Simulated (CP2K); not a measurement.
# AM1 run of CH5BN2 (SMILES [H]/N=C/BN)

Aim: the energy difference between two shapes of CH5BN2 at AM1, from 2 runs. 

The results are computed with CP2K 2026.2.

1 further run of the same task is left out (set aside as unsound or not needed).

## (1) Starting point

The species is CH5BN2 (9 atoms), meant as a singlet with charge 0. As SMILES, `[H]/N=C/BN`. The coordinates come from a GFN2-xTB relaxation. This is one conformer, not always the lowest.

Bond lengths: N1–C2 1.262 Å, C2–B3 1.578 Å, B3–N4 1.379 Å, N1–H5 1.022 Å, C2–H6 1.109 Å, B3–H7 1.167 Å, N4–H8 1.006 Å, N4–H9 1.008 Å. Angles: N1–C2–B3 121.8°, C2–B3–N4 117.7°, N1–C2–H6 121.2°, B3–C2–H6 117.0°, C2–N1–H5 116.0°, C2–B3–H7 121.9°, N4–B3–H7 120.4°, B3–N4–H8 124.0°, B3–N4–H9 123.4°, H8–N4–H9 112.6°.

## (2) Energy and forces at AM1

The input, job.inp:

```
&GLOBAL
  PROJECT job
  RUN_TYPE ENERGY_FORCE
  PRINT_LEVEL MEDIUM
&END GLOBAL

&FORCE_EVAL
  METHOD Quickstep
  &DFT
    ! Quickstep
    &QS
      METHOD AM1
      EPS_DEFAULT 1.0E-10
      &SE
        &COULOMB
          CUTOFF [angstrom] 50
          RC_RANGE [angstrom] 0
        &END COULOMB
        &EXCHANGE
          CUTOFF [angstrom] 50
          RC_RANGE [angstrom] 0
        &END EXCHANGE
      &END SE
    &END QS
    &POISSON
      PERIODIC NONE
      POISSON_SOLVER ANALYTIC
    &END POISSON
    ! SCF settings
    &SCF
      SCF_GUESS ATOMIC
      EPS_SCF 1.0E-06
      MAX_SCF 80
      &DIAGONALIZATION
        ALGORITHM STANDARD
      &END DIAGONALIZATION
      &MIXING
        METHOD DIRECT_P_MIXING
        ALPHA 0.4
      &END MIXING
    &END SCF
    ! extra output
    &PRINT
      &MOMENTS
        PERIODIC F
        REFERENCE COM
        MAX_MOMENT 1
      &END MOMENTS
      &MO ON
        ENERGIES T
        OCCUPATION_NUMBERS T
        NDIGITS 6
        &EACH
          QS_SCF 0
        &END EACH
        ADD_LAST NUMERIC
      &END MO
      &HIRSHFELD OFF
      &END HIRSHFELD
    &END PRINT
  &END DFT
  &SUBSYS
    ! box in angstrom
    &CELL
      ABC 14 16.2 15.6
      PERIODIC NONE
    &END CELL
    &COORD
      UNIT bohr
      N     -0.0604523     2.4256147    -3.0795544
      C     -0.4356008     1.4588497    -0.9321263
      B      0.7761105    -1.1512212    -0.1485136
      N      0.2156555    -2.0830829     2.2198613
      H     -0.9259658     4.1211336    -3.4093872
      H     -1.6392807     2.4141251     0.4940689
      H      2.1034730    -2.2738319    -1.5054125
      H      0.8857902    -3.7263132     2.9035642
      H     -0.9197108    -1.1853118     3.4575185
    &END COORD
    &TOPOLOGY
      &CENTER_COORDINATES
      &END CENTER_COORDINATES
    &END TOPOLOGY
  &END SUBSYS
  ! extra output
  &PRINT
    &FORCES ON
    &END FORCES
  &END PRINT
&END FORCE_EVAL
```

Started as:

```console
$ OMP_NUM_THREADS=1 cp2k.psmp -i job.inp -o job.out
```

Output:

```text
CP2K| version string:                                       CP2K version 2026.2
[...]
 GLOBAL| Method name                                                        CP2K
[...]
 GLOBAL| Run type                                                   ENERGY_FORCE
[...]
                             - Atoms:                                          9
[...]
                             - Spherical basis functions:                     21
[...]
 Number of electrons:                                                         22
[...]
     1 P_Mix/Diag. 0.40E+00    0.0     0.75407898       -18.3095387798 -1.83E+01
[...]
    16 DIIS/Diag.  0.78E-07    0.0     0.00000011       -25.0306650559 -2.07E-12
  *** SCF run converged in    16 steps ***
  Core-core repulsion energy [eV]:                           1250.15485269989949
  Core Hamiltonian energy [eV]:                             -1074.93731774563457
  Two-electron integral energy [eV]:                        -1712.67313994972983
  Electronic energy [eV]:                                   -1931.27388772049926
  Total energy [eV]:                                         -681.11903502059988
  Atomic reference energy [eV]:                               680.72274834738607
  Heat of formation [kcal/mol]:                                -9.13858850683923
[...]
 SE_DIPOLE| Moment [Debye]          1.10843264       0.37458753      -2.90645522
 SE_DIPOLE| Derivative [a.u.]       0.00000000       0.00000000       0.00000000
 ENERGY| Total FORCE_EVAL ( QS ) energy [hartree]            -25.030665055885947
 FORCES| Atomic forces [hartree/bohr]
 FORCES|   Atom     x               y               z               |f|
 FORCES|      1  1.36566331E-03  1.55290332E-02 -2.38894892E-02   2.85258410E-02
 FORCES|      2 -1.77907060E-03 -1.02858346E-02  1.79112074E-02   2.07310115E-02
 FORCES|      3 -2.70384199E-02  7.15454011E-03  4.75061602E-02   5.51280224E-02
 FORCES|      4  9.44962729E-04  4.00532621E-03 -7.22411785E-03   8.31405264E-03
 FORCES|      5  6.95184951E-03 -1.38762225E-02  2.92014890E-03   1.57925626E-02
 FORCES|      6 -6.34062473E-05 -4.61388126E-03  6.49151756E-03   7.96440335E-03
 FORCES|      7  1.16539868E-02 -9.09117835E-03 -1.28104263E-02   1.95594467E-02
 FORCES|      8 -2.94310996E-03  1.60312442E-02 -1.41952731E-02   2.16140803E-02
 FORCES|      9  1.09075443E-02 -4.85302713E-03 -1.67097276E-02   2.05363432E-02
 FORCES| Sum     1.80411242E-16  7.21644966E-16 -1.11022302E-16
 FORCES| Total atomic force                                       7.52094159E-16
[...]
```

Run time: 0.4 s. Hardware: 1 thread of Arm Neoverse N1, shared host; peak memory 0.14 GiB.

## (3) The distorted shape at the same level

The input, job.inp:

```
&FORCE_EVAL
  METHOD Quickstep
  &DFT
    &QS
      METHOD AM1
      EPS_DEFAULT 1.0E-10
      &SE
        &COULOMB
          CUTOFF [angstrom] 50
          RC_RANGE [angstrom] 0
        &END
        &EXCHANGE
          CUTOFF [angstrom] 50
          RC_RANGE [angstrom] 0
        &END
      &END
    &END
    &POISSON
      PERIODIC NONE
      POISSON_SOLVER ANALYTIC
    &END
    &SCF
      SCF_GUESS ATOMIC
      EPS_SCF 1.0E-06
      MAX_SCF 80
      &DIAGONALIZATION
        ALGORITHM STANDARD
      &END
      &MIXING
        METHOD DIRECT_P_MIXING
        ALPHA 0.4
      &END
    &END
    &PRINT
      &MOMENTS
        PERIODIC F
        REFERENCE COM
        MAX_MOMENT 1
      &END
      &MO ON
        ENERGIES T
        OCCUPATION_NUMBERS T
        NDIGITS 6
        &EACH
          QS_SCF 0
        &END
        ADD_LAST NUMERIC
      &END
      &HIRSHFELD OFF
      &END
    &END
  &END
  &SUBSYS
    &CELL
      ABC 14 16.2 15.7
      PERIODIC NONE
    &END
    &COORD
      UNIT bohr
      N     -0.0475795     2.3428636    -3.1974884
      C     -0.3599815     1.2793389    -0.9373287
      B      0.7526893    -1.1413322    -0.3616841
      N      0.1997837    -2.0512505     1.9623937
      H     -0.9854298     4.2651515    -3.4733695
      H     -1.5430596     2.4262609     0.4987252
      H      2.2474381    -2.2766022    -1.5056582
      H      1.0528137    -3.6501818     3.0727155
      H     -0.9498614    -1.1694570     3.5074148
    &END
    &TOPOLOGY
      &CENTER_COORDINATES
      &END
    &END
  &END
  &PRINT
    &FORCES ON
    &END
  &END
&END
&GLOBAL
  PROJECT_NAME job
  RUN_TYPE ENERGY_FORCE
  PRINT_LEVEL MEDIUM
&END
```

Started as:

```console
$ OMP_NUM_THREADS=1 cp2k.psmp job.inp > job.out
```

Output:

```text
CP2K| version string:                                       CP2K version 2026.2
[...]
 GLOBAL| Method name                                                        CP2K
[...]
 GLOBAL| Run type                                                   ENERGY_FORCE
[...]
                             - Atoms:                                          9
[...]
                             - Spherical basis functions:                     21
[...]
 Number of electrons:                                                         22
[...]
     1 P_Mix/Diag. 0.40E+00    0.0     0.77394943       -18.4648468782 -1.85E+01
[...]
    16 DIIS/Diag.  0.19E-06    0.0     0.00000041       -24.9664023556 -1.03E-11
  *** SCF run converged in    16 steps ***
  Core-core repulsion energy [eV]:                           1246.47850891130111
  Core Hamiltonian energy [eV]:                             -1069.29229438360881
  Two-electron integral energy [eV]:                        -1713.11314508645705
  Electronic energy [eV]:                                   -1925.84886692683767
  Total energy [eV]:                                         -679.37035801553623
  Atomic reference energy [eV]:                               680.72274834738607
  Heat of formation [kcal/mol]:                                31.18686440594933
[...]
 SE_DIPOLE| Moment [Debye]          0.96685531       0.03543356      -3.17886531
 SE_DIPOLE| Derivative [a.u.]       0.00000000       0.00000000       0.00000000
 ENERGY| Total FORCE_EVAL ( QS ) energy [hartree]            -24.966402355603165
 FORCES| Atomic forces [hartree/bohr]
 FORCES|   Atom     x               y               z               |f|
 FORCES|      1 -3.60118552E-02  2.37197757E-02  5.67216735E-02   7.12518751E-02
 FORCES|      2 -5.66870036E-02  1.72394872E-01 -1.08793477E-01   2.11587875E-01
 FORCES|      3  2.77073662E-02 -8.66011466E-02  7.65616351E-02   1.18866062E-01
 FORCES|      4 -8.70511125E-03 -4.26785924E-02  1.23406841E-01   1.30868215E-01
 FORCES|      5  3.23970685E-02 -7.10135352E-02  1.74737210E-02   7.99863936E-02
 FORCES|      6  1.51085705E-02 -2.11775143E-02 -9.52493868E-03   2.77034379E-02
 FORCES|      7  1.30550119E-02 -1.10276846E-02 -2.01995830E-02   2.64587663E-02
 FORCES|      8 -2.44819208E-02  5.66292374E-02 -6.31296165E-02   8.82699465E-02
 FORCES|      9  3.76178737E-02 -2.02454118E-02 -7.25162559E-02   8.41640570E-02
 FORCES| Sum     0.00000000E+00 -5.55111512E-17  5.55111512E-16
 FORCES| Total atomic force                                       5.57880165E-16
[...]
```

It took 0.4 s on 1 thread of Arm Neoverse N1, shared host; peak memory 0.14 GiB.

## (4) Results

Level: AM1.

```
                                                  quantity          value
                                 first shape: total energy   -25.03067 Eh
                                first shape: dipole moment         3.13 D
                                  first shape: HOMO energy       -9.87 eV
    first shape: heat of formation at this unrelaxed shape  -9.1 kcal/mol
                     first shape: largest force on an atom     2.835 eV/Å
                             distorted shape: total energy   -24.96640 Eh
                            distorted shape: dipole moment         3.32 D
                              distorted shape: HOMO energy      -10.15 eV
distorted shape: heat of formation at this unrelaxed shape  31.2 kcal/mol
                 distorted shape: largest force on an atom    10.880 eV/Å
                    energy change with the atoms displaced       1.749 eV
```

What this shows: With the atoms displaced the energy rises by 1.75 eV (40 kcal/mol). The first shape isn't relaxed at this level, so the change isn't measured from a minimum. The largest force (first shape) is 2.83 eV/Å: the shape isn't a stationary point for this species at this level.
